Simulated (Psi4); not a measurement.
# GeSiH6 (SMILES [SiH3][GeH3]): wB97M-V/cc-pVDZ

What is the energy change on altering one bond length of GeSiH6 at wB97M-V/cc-pVDZ? 

The results are computed with Psi4 1.11.

4 further runs of the same task are left out: 1 that didn't finish, 3 set aside as unsound or not needed. Runs told in other sessions of the task aren't counted.

## (1) The structure to begin with

GeSiH6 has 8 atoms, charge 0, and is taken as a singlet. SMILES: `[SiH3][GeH3]`. Geometry: relaxed at PBE0-D4/def2-TZVP.

Bond lengths: Si1–Ge2 2.378 Å, Si1–H3 1.487 Å, Si1–H4 1.487 Å, Si1–H5 1.487 Å, Ge2–H6 1.538 Å, Ge2–H7 1.538 Å, Ge2–H8 1.538 Å. Some angles: Si1–Ge2–H6 110.6°, Si1–Ge2–H7 110.6°, Si1–Ge2–H8 110.6°, Ge2–Si1–H3 110.1°, Ge2–Si1–H4 110.1°, Ge2–Si1–H5 110.1°, H6–Ge2–H7 108.3°, H6–Ge2–H8 108.3°, H7–Ge2–H8 108.3°, H3–Si1–H4 108.8°.

## (2) A single-point energy at wB97M-V/cc-pVDZ

run.py

```python
import psi4

psi4.set_memory('2200 MB')
psi4.set_num_threads(1)
psi4.set_output_file('run.log', False)

geom = psi4.geometry("""
Si    -0.516700     0.386500    -1.010200
Ge     0.529700    -0.393800     0.977400
H     -1.894900     0.857200    -0.710900
H     -0.590800    -0.708400    -2.013300
H      0.260800     1.514500    -1.587400
H      0.619100     0.733600     2.019400
H      1.954300    -0.890500     0.679100
H     -0.269300    -1.556200     1.590100
symmetry c1
no_reorient
no_com
""")

psi4.set_options({
    'basis': 'cc-pVDZ',
    'puream': True,
    'e_convergence': 1e-09,
    'd_convergence': 1e-08,
    'scf_type': 'pk',
    'dft_radial_points': 99,
    'dft_spherical_points': 590,
})

e, wfn = psi4.energy('wb97m-v', return_wfn=True)
print('E =', round(e, 9))
for k, v in sorted(psi4.core.scalar_variables().items()):
    print(f'{k:45s} {v:18.10f}')
```

On the command line:

```bash
python run.py
```

run.log:

```text
[...]
  Running in c1 symmetry.
[...]
  Nuclear repulsion =  172.848354194366692
[...]
  Multiplicity = 1
[...]
  Nalpha       = 26
  Nbeta        = 26
[...]
    Number of basis functions: 75
[...]
   @RKS iter   1: -2369.14608659369605   -3.15062e+00   1.53845e-02 DIIS/ADIIS
[...]
   @RKS iter  10: -2369.88390314207982   -1.13687e-11   5.26936e-09 DIIS
[...]
    Orbital Energies [Eh]
    ---------------------
    Doubly Occupied:
       1A   -399.379665     2A    -66.423038     3A    -50.107677
       4A    -44.512770     5A    -44.512595     6A    -44.512594
       7A     -6.416356     8A     -5.451737     9A     -4.549978
      10A     -4.549914    11A     -4.549914    12A     -3.765461
      13A     -3.765051    14A     -3.765051    15A     -1.340669
      16A     -1.340668    17A     -1.339620    18A     -1.337887
      19A     -1.337886    20A     -0.695132    21A     -0.623233
      22A     -0.455747    23A     -0.455725    24A     -0.423955
      25A     -0.423930    26A     -0.377325
[...]
  @RKS Final Energy: -2369.88390314207982
   => Energetics <=
    Nuclear Repulsion Energy =            172.8483541943666921
    One-Electron Energy =               -3643.1761923606532037
    Two-Electron Energy =                1180.3221437704180516
    DFT Exchange-Correlation Energy =     -80.0932742346810329
    Empirical Dispersion Energy =           0.0000000000000000
    VV10 Nonlocal Energy =                  0.2150654884694636
    Total Energy =                      -2369.8839031420802712
[...]
 Multipole Moments:
 ------------------------------------------------------------------------------------
     Multipole            Electronic (a.u.)      Nuclear  (a.u.)        Total (a.u.)
 ------------------------------------------------------------------------------------
 L = 1.  Multiply by 2.5417464519 to convert [e a0] to [Debye]
 Dipole X            :        -18.5297757           18.5113792           -0.0183965
 Dipole Y            :         13.6957501          -13.6823730            0.0133770
 Dipole Z            :        -32.3699244           32.3351037           -0.0348206
 Magnitude           :                                                    0.0415915
[...]
```

The script printed:

```text
E = -2369.883903142
CURRENT ENERGY                                  -2369.8839031421
CURRENT REFERENCE ENERGY                        -2369.8839031421
DD SOLVATION ENERGY                                 0.0000000000
DFT FUNCTIONAL TOTAL ENERGY                     -2369.8839031421
DFT TOTAL ENERGY                                -2369.8839031421
DFT VV10 ENERGY                                     0.2150654885
DFT XC ENERGY                                     -80.0932742347
GRID ELECTRONS ALPHA                               25.9999999456
GRID ELECTRONS BETA                                25.9999999456
GRID ELECTRONS TOTAL                               51.9999998912
NUCLEAR REPULSION ENERGY                          172.8483541944
ONE-ELECTRON ENERGY                             -3643.1761923607
PCM POLARIZATION ENERGY                             0.0000000000
PE ENERGY                                           0.0000000000
SCF ITERATION ENERGY                            -2369.8839031421
SCF ITERATIONS                                     10.0000000000
SCF TOTAL ENERGY                                -2369.8839031421
TWO-ELECTRON ENERGY                              1180.3221437704
XC GRID RADIAL POINTS                              99.0000000000
XC GRID SPHERICAL POINTS                          590.0000000000
XC GRID TOTAL POINTS                           443052.0000000000
```

Run time: 3.6 min. Hardware: 1 thread of Intel Xeon Platinum 8259CL at 2.50GHz (Skylake/Cascade Lake), shared host; peak memory 1.6 GiB.

## (3) The distorted shape at the same level

run.py

```python
import numpy as np
from ase.calculators.psi4 import Psi4
from ase import Atoms

a = Atoms(['Si', 'Ge', 'H', 'H', 'H', 'H', 'H', 'H'], positions=[
    [-0.905431, -0.177473, -0.721614],
    [0.140969, -0.957773, 1.265986],
    [-2.283631, 0.293227, -0.422314],
    [-0.979531, -1.272373, -1.724714],
    [0.260800, 1.514500, -1.587400],
    [0.230369, 0.169627, 2.307986],
    [1.565569, -1.454473, 0.967686],
    [-0.658031, -2.120173, 1.878686],
])
calc = Psi4(atoms=a, method='wb97m-v', basis='cc-pVDZ', memory='2200MB', num_threads=1, charge=0, multiplicity=1, label='geh6si')
calc.psi4.set_options({'puream': True, 'e_convergence': 1e-09, 'd_convergence': 1e-08, 'scf_type': 'pk', 'dft_radial_points': 99, 'dft_spherical_points': 590})
a.calc = calc

print(f'energy: {a.get_potential_energy():.6f} eV')
```

On the command line:

```bash
python run.py
```

geh6si.dat:

```text
[...]
  Running in c1 symmetry.
[...]
  Nuclear repulsion =  170.256902218182489
[...]
  Multiplicity = 1
[...]
  Nalpha       = 26
  Nbeta        = 26
[...]
    Number of basis functions: 75
[...]
   @RKS iter   1: -2369.05952969910777   -3.23774e+00   1.54306e-02 DIIS/ADIIS
[...]
   @RKS iter  11: -2369.81086989546839   -4.09273e-12   3.42366e-09 DIIS
[...]
    Orbital Energies [Eh]
    ---------------------
    Doubly Occupied:
       1A   -399.388689     2A    -66.460254     3A    -50.116635
       4A    -44.521811     5A    -44.521526     6A    -44.521505
       7A     -6.425358     8A     -5.482473     9A     -4.559298
      10A     -4.558793    11A     -4.558717    12A     -3.797445
      13A     -3.795621    14A     -3.795384    15A     -1.349573
      16A     -1.349528    17A     -1.348873    18A     -1.346845
      19A     -1.346815    20A     -0.698768    21A     -0.618541
      22A     -0.466002    23A     -0.445279    24A     -0.431776
      25A     -0.396464    26A     -0.356787
[...]
  @RKS Final Energy: -2369.81086989546839
   => Energetics <=
    Nuclear Repulsion Energy =            170.2569022181824892
    One-Electron Energy =               -3637.4064603351976075
    Two-Electron Energy =                1177.1291729352853963
    DFT Exchange-Correlation Energy =     -80.0055699623353007
    Empirical Dispersion Energy =           0.0000000000000000
    VV10 Nonlocal Energy =                  0.2150852485972044
    Total Energy =                      -2369.8108698954679312
[...]
 Multipole Moments:
 ------------------------------------------------------------------------------------
     Multipole            Electronic (a.u.)      Nuclear  (a.u.)        Total (a.u.)
 ------------------------------------------------------------------------------------
 L = 1.  Multiply by 2.5417464519 to convert [e a0] to [Debye]
 Dipole X            :          3.4645680           -3.6688503           -0.2042823
 Dipole Y            :         -3.9285844            3.5680530           -0.3605313
 Dipole Z            :          8.1969431           -7.9682746            0.2286685
 Magnitude           :                                                    0.4732900
[...]
```

On the terminal:

```text
energy: -64485.838385 eV
```

It took 3.9 min on 1 thread of Intel Xeon Platinum 8259CL at 2.50GHz (Skylake/Cascade Lake), shared host; peak memory 1.6 GiB.

## (4) Outcome

At wB97M-V/cc-pVDZ:

```
                                                          quantity           value
                                         first shape: total energy  -2369.88390 Eh
                                        first shape: dipole moment          0.11 D
                                          first shape: HOMO energy       -10.27 eV
                                          first shape: LUMO energy         2.46 eV
                                        first shape: HOMO–LUMO gap        12.73 eV
                                     distorted shape: total energy  -2369.81087 Eh
                                    distorted shape: dipole moment          1.20 D
                                      distorted shape: HOMO energy        -9.71 eV
                                      distorted shape: LUMO energy         0.25 eV
                                    distorted shape: HOMO–LUMO gap         9.96 eV
energy change with the Si1–H5 bond stretched from 1.487 to 2.230 Å        1.987 eV
```

In words: With the Si1–H5 bond stretched from 1.487 to 2.230 Å the energy rises by 1.99 eV (192 kJ/mol). The first shape isn't relaxed at this level, so the change isn't measured from a minimum. With no_com the log's rotational constants are taken about the origin, not the centre of mass, so they aren't the molecule's.
